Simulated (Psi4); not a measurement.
# BLYP/cc-pVDZ run of AlHBrF (SMILES [F][AlH][Br])

Aim: the vertical singlet–triplet gap of AlHBrF at BLYP/cc-pVDZ, from 2 runs. 

The calculation is run with Psi4 1.11.

### 1 The molecule

AlHBrF has 4 atoms, charge 0, and is taken as a singlet. SMILES: `[F][AlH][Br]`. The coordinates come from a PBE0-D4/def2-TZVP relaxation.

Bond lengths: F1–Al2 1.641 Å, Al2–Br3 2.237 Å, Al2–H4 1.563 Å. Angles: F1–Al2–Br3 117.7°, F1–Al2–H4 119.7°, Br3–Al2–H4 122.6°.

### 2 Energy and forces at BLYP/cc-pVDZ

job.json

```json
{
  "schema_name": "qcschema_input",
  "schema_version": 1,
  "molecule": {
    "schema_name": "qcschema_molecule",
    "schema_version": 2,
    "symbols": ["F", "Al", "Br", "H"],
    "geometry": [1.47228562, -1.5214185, 2.41903841, 0.25001077, 0.14399713, 0.10658055, -2.96044495, -1.55467768, -2.05602202, 1.34265041, 2.81814857, -0.50795838],
    "molecular_charge": 0,
    "molecular_multiplicity": 1,
    "fix_symmetry": "c1",
    "fix_com": true,
    "fix_orientation": true
  },
  "driver": "gradient",
  "model": {
    "method": "blyp",
    "basis": "cc-pVDZ"
  },
  "keywords": {
    "puream": true,
    "e_convergence": 1e-09,
    "d_convergence": 1e-08,
    "scf_type": "pk",
    "dft_radial_points": 99,
    "dft_spherical_points": 590,
    "scf_properties": ["QUADRUPOLE", "LOWDIN_CHARGES", "MAYER_INDICES"]
  }
}
```

On the command line:

```
$ psi4 --qcschema job.json -n 1 --memory 1600MB
```

stdout:

```text
[...]
  Running in c1 symmetry.
[...]
  Nuclear repulsion =  207.028601017629569
[...]
  Multiplicity = 1
[...]
  Nalpha       = 29
  Nbeta        = 29
[...]
    Number of basis functions: 64
[...]
   @RKS iter   1: -2916.88874885844007   -1.43453e+00   1.27467e-02 DIIS/ADIIS
[...]
   @RKS iter  11: -2917.14253701758071   -3.68345e-11   8.80469e-09 DIIS
[...]
    Orbital Energies [Eh]
    ---------------------
    Doubly Occupied:
       1A   -481.155201     2A    -61.856099     3A    -55.781053
       4A    -55.779740     5A    -55.779302     6A    -55.519606
       7A    -24.282549     8A     -8.413231     9A     -6.291013
      10A     -6.285506    11A     -6.284061    12A     -3.995186
      13A     -2.609157    14A     -2.605322    15A     -2.602042
      16A     -2.494969    17A     -2.493572    18A     -2.492509
      19A     -2.488339    20A     -2.488287    21A     -1.048244
      22A     -0.706007    23A     -0.413838    24A     -0.353698
      25A     -0.351462    26A     -0.349662    27A     -0.297411
      28A     -0.274926    29A     -0.265508
[...]
  @RKS Final Energy: -2917.14253701758071
   => Energetics <=
    Nuclear Repulsion Energy =            207.0286010176295690
    One-Electron Energy =               -4471.5726874988486088
    Two-Electron Energy =                1468.2692384125562057
    DFT Exchange-Correlation Energy =    -120.8676889489180724
    Empirical Dispersion Energy =           0.0000000000000000
    VV10 Nonlocal Energy =                  0.0000000000000000
    Total Energy =                      -2917.1425370175807075
[...]
 Multipole Moments:
 ------------------------------------------------------------------------------------
     Multipole            Electronic (a.u.)      Nuclear  (a.u.)        Total (a.u.)
 ------------------------------------------------------------------------------------
 L = 1.  Multiply by 2.5417464519 to convert [e a0] to [Debye]
 Dipole X            :         85.8055317          -85.7722122            0.0333194
 Dipole Y            :         63.7866878          -63.4163740            0.3703137
 Dipole Z            :         49.1073008          -49.3118362           -0.2045355
 Magnitude           :                                                    0.4243550
 L = 2.  Multiply by 1.3450342976 to convert [e a0^2] to [Debye ang]
 Quadrupole XX       :       -355.6290135          328.8721052          -26.7569083
 Quadrupole XY       :       -145.5943676          145.1809550           -0.4134126
[...]
  -Total Gradient:
     Atom            X                  Y                   Z
    ------   -----------------  -----------------  -----------------
       1       -0.014719797118     0.019442260230    -0.027456460501
       2        0.005003892841    -0.021598539663     0.018995132577
       3        0.011305066964     0.005852334017     0.007695877983
       4       -0.001619773720    -0.003613218387     0.000681119304
[...]
```

The result, in JSON:

```text
{
 "driver": "gradient",
 "model": {
  "method": "blyp",
  "basis": "cc-pVDZ"
 },
 "success": true,
 "return_result": [-0.014719797118148262, 0.01944226022957503, -0.027456460501425348, 0.005003892841091335, -0.021598539662988046, 0.018995132576897597, 0.011305066963895966, 0.005852334017350025, 0.007695877983275937, -0.0016197737202828175, -0.003613218386799899, 0.0006811193042016127],
 "properties": {
  "calcinfo_nbasis": 64,
  "calcinfo_nmo": 64,
  "calcinfo_nalpha": 29,
  "calcinfo_nbeta": 29,
  "calcinfo_natom": 4,
  "nuclear_repulsion_energy": 207.02860101762957,
  "return_energy": -2917.1425370175807,
  "return_gradient": [-0.014719797118148262, 0.01944226022957503, -0.027456460501425348, 0.005003892841091335, -0.021598539662988046, 0.018995132576897597, 0.011305066963895966, 0.005852334017350025, 0.007695877983275937, -0.0016197737202828175, -0.003613218386799899, 0.0006811193042016127],
  "scf_one_electron_energy": -4471.572687498849,
  "scf_two_electron_energy": 1468.2692384125562,
  "scf_xc_energy": -120.86768894891807,
  "scf_dipole_moment": [0.03331943462288223, 0.3703137344112619, -0.20453545303369225],
  "scf_total_energy": -2917.1425370175807,
  "scf_total_gradient": [-0.014719797118148262, 0.01944226022957503, -0.027456460501425348, 0.005003892841091335, -0.021598539662988046, 0.018995132576897597, 0.011305066963895966, 0.005852334017350025, 0.007695877983275937, -0.0016197737202828175, -0.003613218386799899, 0.0006811193042016127],
  "scf_iterations": 11
 }
}
```

Run time: 74 s. Hardware: 1 thread of Intel Xeon Platinum 8259CL at 2.50GHz (Skylake/Cascade Lake), shared host; peak memory 0.82 GiB.

### 3 The triplet at the same level

albrfh.py

```python
import psi4

psi4.set_memory(1600000000)
psi4.set_num_threads(1)
psi4.set_output_file('output.dat', False)

geom = psi4.geometry("""
0 3
F      0.779100    -0.805100     1.280100
Al     0.132300     0.076200     0.056400
Br    -1.566600    -0.822700    -1.088000
H      0.710500     1.491300    -0.268800
units angstrom
symmetry c1
""")

psi4.set_options({
    'basis': 'cc-pVDZ',
    'reference': 'uks',
    'puream': True,
    'e_convergence': 1e-09,
    'd_convergence': 1e-08,
    'scf_type': 'pk',
    'dft_radial_points': 99,
    'dft_spherical_points': 590,
    'maxiter': 200,
})

E, wfn = psi4.gradient("blyp", molecule=geom, return_wfn=True)
psi4.oeprop(wfn, "WIBERG_LOWDIN_INDICES", "MULLIKEN_CHARGES", "LOWDIN_CHARGES")
print('gradient / Eh bohr^-1')
print(E.np.round(6))
print(f'energy = {wfn.energy():.10f} Eh')
```

On the command line:

```
$ python albrfh.py
```

output.dat, shortened:

```text
[...]
  Running in c1 symmetry.
[...]
  Nuclear repulsion =  207.028600844508134
[...]
  Multiplicity = 3
[...]
  Nalpha       = 30
  Nbeta        = 28
[...]
    Number of basis functions: 64
[...]
   @UKS iter   1: -2916.67235976719530   -1.21814e+00   1.18977e-02 ADIIS/DIIS
[...]
   @UKS iter  21: -2916.93049755269931   -9.09495e-13   2.25239e-09 DIIS
[...]
   @S^2 Observed:                2.002537269E+00
[...]
  @UKS Final Energy: -2916.93049755269931
   => Energetics <=
    Nuclear Repulsion Energy =            207.0286008445081336
    One-Electron Energy =               -4469.5874811740013683
    Two-Electron Energy =                1466.4270543270586131
    DFT Exchange-Correlation Energy =    -120.7986715502648707
    Empirical Dispersion Energy =           0.0000000000000000
    VV10 Nonlocal Energy =                  0.0000000000000000
    Total Energy =                      -2916.9304975526993076
[...]
 Multipole Moments:
 ------------------------------------------------------------------------------------
     Multipole            Electronic (a.u.)      Nuclear  (a.u.)        Total (a.u.)
 ------------------------------------------------------------------------------------
 L = 1.  Multiply by 2.5417464519 to convert [e a0] to [Debye]
 Dipole X            :         -5.8566137            5.2375308           -0.6190829
 Dipole Y            :         -3.1504050            3.3203016            0.1698966
 Dipole Z            :         -3.9122354            3.1740982           -0.7381372
 Magnitude           :                                                    0.9782510
[...]
  -Total Gradient:
     Atom            X                  Y                   Z
    ------   -----------------  -----------------  -----------------
       1       -0.022405014780     0.026154098819    -0.039554471781
       2       -0.003522326805    -0.016588074682     0.007055252217
       3        0.030327332485     0.011063929887     0.023651691340
       4       -0.004430887624    -0.020547843059     0.008763373726
[...]
  Mulliken Charges: (a.u.)
   Center  Symbol    Alpha    Beta     Spin     Total
       1     F     4.71078  4.59567  0.11511 -0.30645
       2    AL     6.95079  5.92141  1.02937  0.12780
       3    BR    17.71276 17.17194  0.54082  0.11531
       4     H     0.62568  0.31097  0.31471  0.06335
   Total alpha = 30.00000, Total beta = 28.00000, Total charge =  0.00000
[...]
```

The script printed:

```text
gradient / Eh bohr^-1
[[-0.022405  0.026154 -0.039554]
 [-0.003522 -0.016588  0.007055]
 [ 0.030327  0.011064  0.023652]
 [-0.004431 -0.020548  0.008763]]
energy = -2916.9304975527 Eh
```

It took 88 s on 1 thread of Intel Xeon Platinum 8259CL at 2.50GHz (Skylake/Cascade Lake), shared host; peak memory 0.82 GiB.

### 4 What came out

Level: BLYP/cc-pVDZ.

```
                                        quantity           value
                           singlet: total energy  -2917.14254 Eh
                          singlet: dipole moment          1.08 D
                            singlet: HOMO energy        -7.22 eV
                            singlet: LUMO energy        -1.84 eV
                          singlet: HOMO–LUMO gap         5.38 eV
               singlet: largest force on an atom      1.888 eV/Å
                           triplet: total energy  -2916.93050 Eh
                          triplet: dipole moment          2.49 D
     triplet: HOMO energy (highest over α and β)        -2.28 eV
                                   triplet: ⟨S²⟩           2.003
               triplet: largest force on an atom      2.697 eV/Å
vertical energy of the triplet above the singlet        5.770 eV
```

At this shape the triplet lies 5.77 eV (557 kJ/mol) above the singlet. The largest force (singlet) is 1.89 eV/Å: the shape isn't a stationary point for this species at this level.
